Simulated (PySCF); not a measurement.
# GaH3Br− (SMILES [H][Ga-]([H])([H])[Br]) at 6 levels

Aim: a comparison of 6 runs (HF/STO-3G, B3LYP/6-31G*, B3LYP/6-31G**, SVWN5/def2-SVP, MP2/cc-pVDZ) of GaH3Br−. Input form: a Python script.

The calculation is run with PySCF 2.14.0.

## 1. The system as given

GaH3Br− has 5 atoms, charge -1, and is taken as a singlet. As SMILES, `[H][Ga-]([H])([H])[Br]`. Geometry: a GFN2-xTB relaxation, a rough one for these elements and not checked as a minimum.

Bond lengths: Ga1–Br2 2.291 Å, Ga1–H3 1.593 Å, Ga1–H4 1.594 Å, Ga1–H5 1.594 Å. Angles: Br2–Ga1–H3 109.0°, Br2–Ga1–H4 108.9°, Br2–Ga1–H5 109.0°, H3–Ga1–H4 109.9°, H3–Ga1–H5 110.0°, H4–Ga1–H5 110.0°.

## 2. Energy and gradient at HF/STO-3G (run 1)

The input, job.py:

```python
import pyscf.grad
from pyscf import gto, scf

mol = gto.M(
    atom='''
Ga      -0.001000       0.000930      -0.147110
Br       0.012510      -0.019540       2.143440
H        1.502490       0.011100      -0.674230
H       -0.760780       1.309050      -0.648280
H       -0.753220      -1.301540      -0.673820
''',
    verbose=4,
    charge=-1,
    basis='sto-3g',
    spin=0,
    max_memory=1860,
)

mf = scf.RHF(mol)
mf.conv_tol = 1e-10
mf.kernel()
if not mf.converged:
    mf = mf.newton().run(mf.mo_coeff, mf.mo_occ)

e_final = mf.e_tot
print('E = %.10f Eh' % e_final)
grad = mf.Gradients().kernel()
mf.analyze()
```

On the command line:

```console
$ OMP_NUM_THREADS=1 python job.py
```

Output:

```text
PySCF version 2.14.0

[... 75 lines left out ...]
One-electron Energy =                -6851.818820726854028
[... 7 lines left out ...]
MO #3   energy= -62.8837305518726  occ= 2
[... 5 lines left out ...]
MO #9   energy= -41.5944564344374  occ= 2
[... 5 lines left out ...]
MO #15  energy= -5.47048794603745  occ= 2
[... 5 lines left out ...]
MO #21  energy= -1.94105598309562  occ= 2
[... 5 lines left out ...]
MO #27  energy= -0.152502348356647 occ= 2
[... 5 lines left out ...]
MO #33  energy= 0.0108815646897965 occ= 2
[... 5 lines left out ...]
MO #39  energy= 0.785484740124381  occ= 0
[... 48 lines left out ...]
WARN: System has nonzero charge -1; the dipole moment is origin-dependent.
Location of origin: [0. 0. 0.]

Dipole moment(X, Y, Z, Debye): -0.01435,  0.02034, -2.38350
```

It took 6.3 s on 1 thread of Intel Xeon at 2.50GHz (Skylake/Cascade Lake), shared host; peak memory 0.12 GiB.

## 3. Energy and forces at B3LYP/6-31G(d) (spherical functions) (run 2)

The input, input.py:

```python
import pyscf.grad
from pyscf import gto, dft

mol = gto.M(
    atom='''
Ga      -0.001000       0.000930      -0.147110
Br       0.012510      -0.019540       2.143440
H        1.502490       0.011100      -0.674230
H       -0.760780       1.309050      -0.648280
H       -0.753220      -1.301540      -0.673820
''',
    charge=-1,
    basis='6-31g*',
    max_memory=1860,
    verbose=4,
)

calc0 = dft.RKS(mol, xc='b3lyp')
calc0.grids.level = 5
calc0.conv_tol = 1e-10
calc0.kernel()
if not calc0.converged:
    calc0 = calc0.newton().run(calc0.mo_coeff, calc0.mo_occ)

energy = calc0.e_tot
print('Final energy', energy)
grad = calc0.Gradients().kernel()
dip = calc0.dip_moment()
pop, q = calc0.mulliken_pop()
```

On the command line:

```console
$ OMP_NUM_THREADS=1 python input.py
```

Output:

```text
PySCF version 2.14.0

[... 73 lines left out ...]
converged SCF energy = -4500.39308010128
Final energy -4500.393080101276
[... 13 lines left out ...]
WARN: System has nonzero charge -1; the dipole moment is origin-dependent.
[... 2 lines left out ...]
Dipole moment(X, Y, Z, Debye): -0.01503,  0.02254, -2.59627
[... 76 lines left out ...]
charge of    4H =     -0.06485
```

Run time: 52 s. Hardware: 1 thread of Intel Xeon at 2.50GHz (Skylake/Cascade Lake), shared host; peak memory 0.69 GiB.

Runs 3 to 5 aren't shown in full; the table further down has their settings and results.

## 4. Energy and gradient at MP2/cc-pVDZ (run 6)

The input, run.py:

```python
import pyscf.grad
from pyscf import gto, mp

mol = gto.M(
    atom='''
Ga    -0.001890     0.001757    -0.277998
Br     0.023640    -0.036925     4.050515
H      2.839295     0.020976    -1.274110
H     -1.437666     2.473746    -1.225072
H     -1.423380    -2.459554    -1.273335
''',
    max_memory=1860,
    unit='bohr',
    charge=-1,
    basis='cc-pvdz',
    verbose=3,
)

myscf = mol.RHF()
myscf.conv_tol = 1e-10
myscf.kernel()
if not myscf.converged:
    myscf = myscf.newton().run(myscf.mo_coeff, myscf.mo_occ)

pt = mp.MP2(myscf, frozen=18).run()
e_final = pt.e_tot
print('E(%s) = %.9f' % ('MP2', e_final))
grad = pt.Gradients().kernel()
myscf.analyze()
```

On the command line:

```console
$ OMP_NUM_THREADS=1 python run.py
```

Output:

```text
converged SCF energy = -4497.41936132908
[... 16 lines left out ...]
MO #5   energy= -58.3425188898314  occ= 2
[... 7 lines left out ...]
MO #13  energy= -7.24042155084913  occ= 2
[... 7 lines left out ...]
MO #21  energy= -2.97782542517948  occ= 2
[... 7 lines left out ...]
MO #29  energy= -0.789287245022101 occ= 2
[... 7 lines left out ...]
MO #37  energy= 0.349942392692137  occ= 0
[... 7 lines left out ...]
MO #45  energy= 0.657160609875399  occ= 0
[... 7 lines left out ...]
MO #53  energy= 0.978819815528821  occ= 0
[... 7 lines left out ...]
MO #61  energy= 1.71433334400084   occ= 0
[... 7 lines left out ...]
MO #69  energy= 2.32361262126186   occ= 0
[... 7 lines left out ...]
WARN: System has nonzero charge -1; the dipole moment is origin-dependent.
Location of origin: [0. 0. 0.]

Dipole moment(X, Y, Z, Debye): -0.01398,  0.01964, -2.36378
```

It took 36 s on 1 thread of Intel Xeon at 2.50GHz (Skylake/Cascade Lake), shared host; peak memory 0.41 GiB.

## 5. The series

```tsv
run	level	integration grid	Cartesian functions	frozen core orbitals	energy (Eh)	HOMO energy (eV)	LUMO energy (eV)	HOMO–LUMO gap (eV)	wall time
1	HF/STO-3G	–	no	–	-4447.262034	0.34	17.28	16.94	6.3 s
2	B3LYP/6-31G* (spherical functions)	5	no	–	-4500.393080	-1.96	4.92	6.88	52 s
3	B3LYP/6-31G* (Cartesian functions)	5	yes	–	-4500.406482	-1.96	4.89	6.85	51 s
4	B3LYP/6-31G** (spherical functions)	5	no	–	-4500.396174	-1.95	4.91	6.85	62 s
5	SVWN5/def2-SVP	5	no	–	-4493.738030	-0.85	4.91	5.76	28 s
6	MP2/cc-pVDZ	–	no	18	-4497.660494	-5.08	8.31	13.40	36 s
```

## 6. Outcome

```
                                                    quantity           value
                                         run 6: total energy  -4497.66049 Eh
                  run 6: HOMO energy (Hartree–Fock orbitals)        -5.08 eV
                  run 6: LUMO energy (Hartree–Fock orbitals)         8.31 eV
run 6: HOMO–LUMO gap (to an unbound level, set by the basis)        13.40 eV
         run 6: correlation energy (18 core orbitals frozen)      -241.1 mEh
                             run 6: largest force on an atom      2.076 eV/Å
```

**Reading.** Among the like runs compared (one geometry, species and surroundings), the HOMO–LUMO gap runs from 5.76 eV (SVWN5/def2-SVP) to 16.94 eV (HF/STO-3G). The two ends differ in method and basis. The empty levels of an anion lie above zero and hang on the basis. Totals of different functionals can't be ranked against each other. In run 1 the basis is minimal, so dipoles, gaps and forces are rough. All runs together took 3.9 min, the longest 62 s.
